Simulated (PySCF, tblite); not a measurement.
# C4H6GeOS: geometry, infrared bands and NMR shifts

Wanted: the infrared bands and NMR shifts of C4H6GeOS (`C=[CH][Ge@@H]1[O]C=C[S]1`), by calculation.

Computed with tblite 0.8.0 and PySCF 2.14.0, with density-fitted response routines of our own, on a single molecule in the gas phase. Atoms are numbered from 0 throughout.

### 1 The starting structure

13 atoms, charge 0, multiplicity 1; geometry from: force field or distance geometry start.

Bonds of the start (Å): C0–C1 1.33, C1–Ge2 1.92, Ge2–O3 1.81, O3–C4 1.35, C4–C5 1.29, C5–S6 1.78, S6–Ge2 2.27, C0–H7 1.09, C0–H8 1.10, C1–H9 1.09, Ge2–H10 1.51, C4–H11 1.13, C5–H12 1.10.

### 2 Relaxing the molecule with GFN2-xTB

What the job is given:

```
{"job": {"kind": "relax", "xc": "GFN2-xTB", "basis": "xTB"}, "charge": 0, "multiplicity": 1}
C     -2.967700    -0.071000    -0.009300
C     -1.765500     0.492400    -0.112100
Ge    -0.124200    -0.487100     0.022700
O      1.176100     0.563700     0.716300
C      2.370100     0.372000     0.118500
C      2.448300    -0.037000    -1.101700
S      0.936700    -0.364700    -1.975900
H     -3.819200     0.602400    -0.090500
H     -3.085700    -1.155200     0.150300
H     -1.692900     1.573900    -0.255500
H     -0.215200    -1.890900     0.565000
H      3.315400     0.590900     0.698600
H      3.419400    -0.188800    -1.605300
```

Command:

```console
$ OMP_NUM_THREADS=1 python probes_run.py task.json out
```

This one command runs all jobs of the session in turn.

The program printed:

```text
step      E/eV     max force
  0    -566.70102    2.920
  1    -566.80994    2.267
  2    -566.89199    0.725
  3    -566.94416    0.736
  4    -566.97698    0.662
  5    -567.00464    0.455
  6    -567.02266    0.470
  7    -567.03953    0.380
  8    -567.05206    0.348
  9    -567.06226    0.320
 10    -567.07254    0.244
 11    -567.08006    0.205
 12    -567.08508    0.170
 13    -567.08976    0.238
 14    -567.09568    0.281
 15    -567.10187    0.214
 16    -567.10674    0.163
 17    -567.11032    0.126
 18    -567.11353    0.181
 19    -567.11716    0.195
 20    -567.12062    0.133
 21    -567.12318    0.119
 22    -567.12510    0.109
 23    -567.12700    0.148
 24    -567.12886    0.138
 25    -567.13032    0.107
 26    -567.13136    0.093
 27    -567.13220    0.070
 28    -567.13299    0.102
 29    -567.13373    0.116
 30    -567.13441    0.103
 31    -567.13512    0.084
 32    -567.13592    0.092
 33    -567.13669    0.077
 34    -567.13733    0.079
 35    -567.13790    0.066
 36    -567.13843    0.059
 37    -567.13894    0.068
 38    -567.13944    0.063
 39    -567.13993    0.073
 40    -567.14042    0.065
 41    -567.14089    0.068
 42    -567.14136    0.063
 43    -567.14190    0.064
 44    -567.14257    0.071
 45    -567.14328    0.081
 46    -567.14394    0.081
 47    -567.14454    0.070
 48    -567.14510    0.087
 49    -567.14555    0.067
 50    -567.14584    0.039
 51    -567.14603    0.039
 52    -567.14623    0.045
 53    -567.14646    0.055
 54    -567.14664    0.037
 55    -567.14675    0.022
 56    -567.14682    0.020
 57    -567.14688    0.025
 58    -567.14693    0.021
 59    -567.14696    0.012
 60    -567.14698    0.011
 61    -567.14700    0.015
 62    -567.14703    0.027
 63    -567.14708    0.030
 64    -567.14713    0.024
 65    -567.14718    0.020
 66    -567.14724    0.023
 67    -567.14731    0.032
 68    -567.14740    0.037
 69    -567.14748    0.025
 70    -567.14753    0.017
 71    -567.14758    0.016
 72    -567.14764    0.025
 73    -567.14770    0.027
 74    -567.14775    0.015
 75    -567.14781    0.021
 76    -567.14787    0.022
 77    -567.14795    0.032
 78    -567.14802    0.029
 79    -567.14808    0.018
 80    -567.14813    0.018
 81    -567.14817    0.017
 82    -567.14820    0.017
 83    -567.14823    0.013
 84    -567.14826    0.013
 85    -567.14828    0.012
 86    -567.14830    0.014
 87    -567.14832    0.012
 88    -567.14834    0.014
 89    -567.14837    0.018
 90    -567.14842    0.022
 91    -567.14847    0.021
 92    -567.14851    0.019
 93    -567.14856    0.022
 94    -567.14861    0.022
 95    -567.14869    0.028
 96    -567.14877    0.024
 97    -567.14885    0.022
 98    -567.14894    0.025
 99    -567.14907    0.037
100    -567.14918    0.035
101    -567.14930    0.043
102    -567.14937    0.021
103    -567.14942    0.011
104    -567.14943    0.010
105    -567.14944    0.007
```

Along the way: (not every step is listed)

```csv
step,energy from step 0 (eV),largest force (eV/Å)
0,0.0000,2.9205
1,-0.1089,2.2665
2,-0.1910,0.7253
3,-0.2431,0.7362
4,-0.2760,0.6619
5,-0.3036,0.4554
6,-0.3216,0.4703
7,-0.3385,0.3800
8,-0.3510,0.3485
17,-0.4093,0.1258
26,-0.4303,0.0930
35,-0.4369,0.0656
44,-0.4416,0.0706
53,-0.4454,0.0546
62,-0.4460,0.0266
71,-0.4466,0.0164
80,-0.4471,0.0185
89,-0.4474,0.0181
98,-0.4479,0.0251
100,-0.4482,0.0353
101,-0.4483,0.0435
102,-0.4484,0.0210
103,-0.4484,0.0112
104,-0.4484,0.0097
105,-0.4484,0.0067
```

Close pairs (by a distance rule), those that changed most:

```csv
bond,before (Å),after (Å),change (Å)
C1–Ge2,1.916,1.974,+0.058
C4–H11,1.130,1.081,-0.050
Ge2–S6,2.266,2.229,-0.037
C4–C5,1.289,1.325,+0.035
C5–H12,1.104,1.072,-0.033
Ge2–H10,1.508,1.535,+0.027
C0–H8,1.102,1.079,-0.023
C0–C1,1.332,1.320,-0.011
```

The end geometry stands in the next job.

### 3 Vibrational analysis with GFN2-xTB

What the job is given:

```
{"job": {"kind": "ir", "xc": "GFN2-xTB", "basis": "xTB"}, "charge": 0, "multiplicity": 1}
C     -2.930556     0.052291     0.113023
C     -1.735186     0.496736    -0.228944
Ge    -0.128607    -0.649849    -0.210696
O      1.151150     0.147847     0.800923
C      2.326082     0.365200     0.166386
C      2.519608     0.035386    -1.102008
S      1.194399    -0.714718    -2.003031
H     -3.805309     0.684861     0.106946
H     -3.082606    -0.972259     0.416430
H     -1.591967     1.524075    -0.538084
H     -0.427866    -1.993096     0.468331
H      3.080302     0.832033     0.783523
H      3.426167     0.191980    -1.651776
```

The program printed:

```text
mode    cm-1     km/mol
  1      47.6      0.07
  2      75.7      0.10
  3     112.4      0.83
  4     162.4     16.52
  5     254.8      7.14
  6     312.0     19.82
  7     374.9     12.53
  8     418.5      5.54
  9     463.4     46.90
 10     476.9     20.37
 11     531.0    108.43
 12     548.5     50.97
 13     642.5    175.25
 14     675.7     38.66
 15     724.2      8.74
 16     785.9      1.79
 17     790.1      0.13
 18     909.7     13.79
 19     978.0     14.16
 20    1015.5     19.00
 21    1032.5    107.57
 22    1147.4     59.82
 23    1218.6     13.45
 24    1225.4     36.13
 25    1389.5      7.38
 26    1648.5     22.56
 27    1652.3     96.39
 28    1742.0    388.30
 29    3028.7     18.37
 30    3057.7     19.58
 31    3066.7     16.30
 32    3090.6     29.24
 33    3159.2      4.84
```

Which atoms move in the most intense modes:

```csv
cm⁻¹,km/mol,atoms
463,46.9,"O3 60 %, S6 14 %"
531,108.4,"C1 34 %, H10 29 %, Ge2 17 %"
548,51.0,"H10 57 %, C1 22 %"
642,175.2,H10 84 %
1032,107.6,"H12 43 %, O3 30 %, C4 18 %"
1147,59.8,"H12 33 %, H11 28 %, C4 19 %, O3 18 %"
1652,96.4,"C4 45 %, C5 35 %"
1742,388.3,H10 93 %
```

### 4 Shielding tensors: PBE0/pcSseg-1

The job, as its differences from that of step 3:

```diff
@@ -1,2 +1,2 @@
-{"job": {"kind": "ir", "xc": "GFN2-xTB", "basis": "xTB"}, "charge": 0, "multiplicity": 1}
+{"job": {"kind": "nmr", "xc": "PBE0", "basis": "pcSseg-1"}, "charge": 0, "multiplicity": 1}
 C     -2.930556     0.052291     0.113023
```

Method: GIAO PBE0/pcSseg-1 NMR shielding, non-relativistic, gas phase.

The program printed:

```text
coarse grid: 54464 points
cycle   1  E = -2705.3805861418  dE =  3.516e-01  |g| = 1.096e+00  |ddm| = 3.624e+00
cycle   2  E = -2705.1864824167  dE =  1.941e-01  |g| = 1.489e+00  |ddm| = 1.646e+00
cycle   3  E = -2705.4980147545  dE = -3.115e-01  |g| = 3.056e-01  |ddm| = 1.207e+00
cycle   4  E = -2705.5145719530  dE = -1.656e-02  |g| = 1.043e-01  |ddm| = 3.007e-01
cycle   5  E = -2705.5166104643  dE = -2.039e-03  |g| = 2.893e-02  |ddm| = 1.135e-01
cycle   6  E = -2705.5168249430  dE = -2.145e-04  |g| = 7.872e-03  |ddm| = 3.247e-02
cycle   7  E = -2705.5168378642  dE = -1.292e-05  |g| = 1.761e-03  |ddm| = 6.886e-03
cycle   8  E = -2705.5168385792  dE = -7.150e-07  |g| = 6.954e-04  |ddm| = 2.107e-03
final grid: 113056 points
cycle   9  E = -2705.5168479034  dE =  2.268e-07  |g| = 1.207e-03  |ddm| = 1.713e-03
cycle  10  E = -2705.5168470661  dE =  8.373e-07  |g| = 2.160e-03  |ddm| = 2.470e-03
cycle  11  E = -2705.5168482817  dE = -1.216e-06  |g| = 6.536e-05  |ddm| = 1.603e-03
cycle  12  E = -2705.5168482828  dE = -1.102e-09  |g| = 1.851e-05  |ddm| = 7.465e-05
cycle  13  E = -2705.5168482829  dE = -7.731e-11  |g| = 5.688e-06  |ddm| = 1.893e-05
converged SCF energy = -2705.5168482829

GIAO shielding tensors (ppm)
atom      isotropic    diamagn.    paramagn.     s11        s22        s33       span
  0 C       44.788     253.857    -209.068    -80.347     46.827    167.886    248.233
  1 C       40.916     260.553    -219.637    -64.264     31.966    155.048    219.312
  2 Ge    1218.918    2756.213   -1537.296   1175.607   1223.176   1257.970     82.363
  3 O      183.545     400.977    -217.431    118.870    184.510    247.256    128.387
  4 C       35.858     245.764    -209.906    -64.365     69.065    102.872    167.237
  5 C       86.663     261.688    -175.025      2.796    124.125    133.068    130.272
  6 S      612.333    1057.576    -445.243    451.785    565.963    819.251    367.466
  7 H       25.038      27.944      -2.906     21.942     24.316     28.857      6.915
  8 H       25.435      30.873      -5.438     21.099     24.498     30.707      9.608
  9 H       25.139      32.141      -7.001     22.600     23.739     29.079      6.479
 10 H       24.876      28.626      -3.750     18.974     19.213     36.439     17.465
 11 H       24.677      28.353      -3.676     21.604     24.752     27.676      6.071
 12 H       26.513      30.071      -3.558     22.599     26.268     30.671      8.072
```

Wall time 92 s (1 thread of Intel Xeon at 2.50GHz, shared host); peak memory 0.8 GiB.

The references, computed at this level on geometries of the same kind, shield at (ppm): 1H TMS 31.72, 13C TMS 186.9, 17O H2O 336.1, 33S CS2 504, 73Ge GeMe4 1331. Their shielding less the atom's gives the shift. The references are single molecules in the gas phase, so shifts against H2O, NH3, PH3, H3PO4 or CFCl3 are not on the usual liquid scales and can be off by tens of ppm.

```csv
atoms,environment,σ (ppm),δ (ppm)
C4,alkene carbon bearing oxygen,35.9,151.1
C1,alkene CH,40.9,146.0
C0,terminal =CH2 carbon,44.8,142.1
C5,β carbon of an enol-ether or enamine type C=C,86.7,100.3
H11,hydrogen on an alkene carbon bearing oxygen,24.68,7.04
H10,"hydrogen on a germanium bonded to C, O, S, in a 5-membered ring",24.88,6.84
H7,hydrogen on a terminal =CH2 carbon,25.04,6.68
H9,hydrogen on an alkene CH,25.14,6.58
H8,hydrogen on a terminal =CH2 carbon,25.43,6.28
H12,hydrogen on a β carbon of an enol-ether or enamine type C=C,26.51,5.20
Ge2,"germanium bonded to C, O, S, H, in a 5-membered ring",1219,112
O3,"oxygen bonded to C, Ge, in a 5-membered ring",183.5,152.5
S6,"sulfur bonded to C, Ge, in a 5-membered ring",612,-109
```

Charges from the same density, by scheme (e):

```csv
atoms,Mulliken,IAO,Hirshfeld,ESP fit
C0,-0.11,-0.27,-0.07,-0.28
C1,-0.50,-0.39,-0.13,-0.30
Ge2,0.86,0.90,0.43,0.62
O3,-0.65,-0.55,-0.22,-0.33
C4,0.25,0.04,0.00,-0.02
C5,-0.34,-0.36,-0.12,-0.35
S6,-0.15,-0.11,-0.10,-0.19
```

Mayer bond orders: C0–C1 1.93, C1–Ge2 0.89, Ge2–O3 0.76, O3–C4 1.02, C4–C5 1.76, C5–S6 1.00, S6–Ge2 1.03.

Ring of atoms Ge2, O3, C4, C5, S6: NICS(0) -7.7, NICS(1) -3.8, NICS(1)zz -4.5 ppm (means of both faces).

### 5 Outcome

| quantity | value |
| --- | --- |
| strongest single infrared mode (GFN2-xTB) | 1742 cm⁻¹, 388 km/mol |
| zero-point energy (GFN2-xTB) | 52.5 kcal/mol |
| 13C shifts against TMS (PBE0/pcSseg-1) | 151.1, 146.0, 142.1, 100.3 ppm |
| 1H shifts against TMS (PBE0/pcSseg-1) | 7.04, 6.84, 6.68, 6.58, 6.28, 5.20 ppm |
| 73Ge shifts against GeMe4 (PBE0/pcSseg-1) | 112 ppm |
| 17O shifts against H2O (PBE0/pcSseg-1) | 152.5 ppm |
| 33S shifts against CS2 (PBE0/pcSseg-1) | -109 ppm |

Over 105 steps the energy fell by 0.448 eV; of the close pairs, C1–Ge2 changed most, 1.916 to 1.974 Å. No mode is imaginary among the 33: a minimum at this level. The strongest single mode, at 1742 cm⁻¹, moves mainly H10. Unscaled tight-binding wavenumbers are off by several per cent, some by more. Its intensities can rank the bands wrongly. At PBE0/pcSseg-1: Shielding is most anisotropic at S6 (span 367 ppm, paramagnetic term -445 ppm). Spin-orbit coupling is left out, which matters for shieldings and couplings at and beside the heavy atoms.
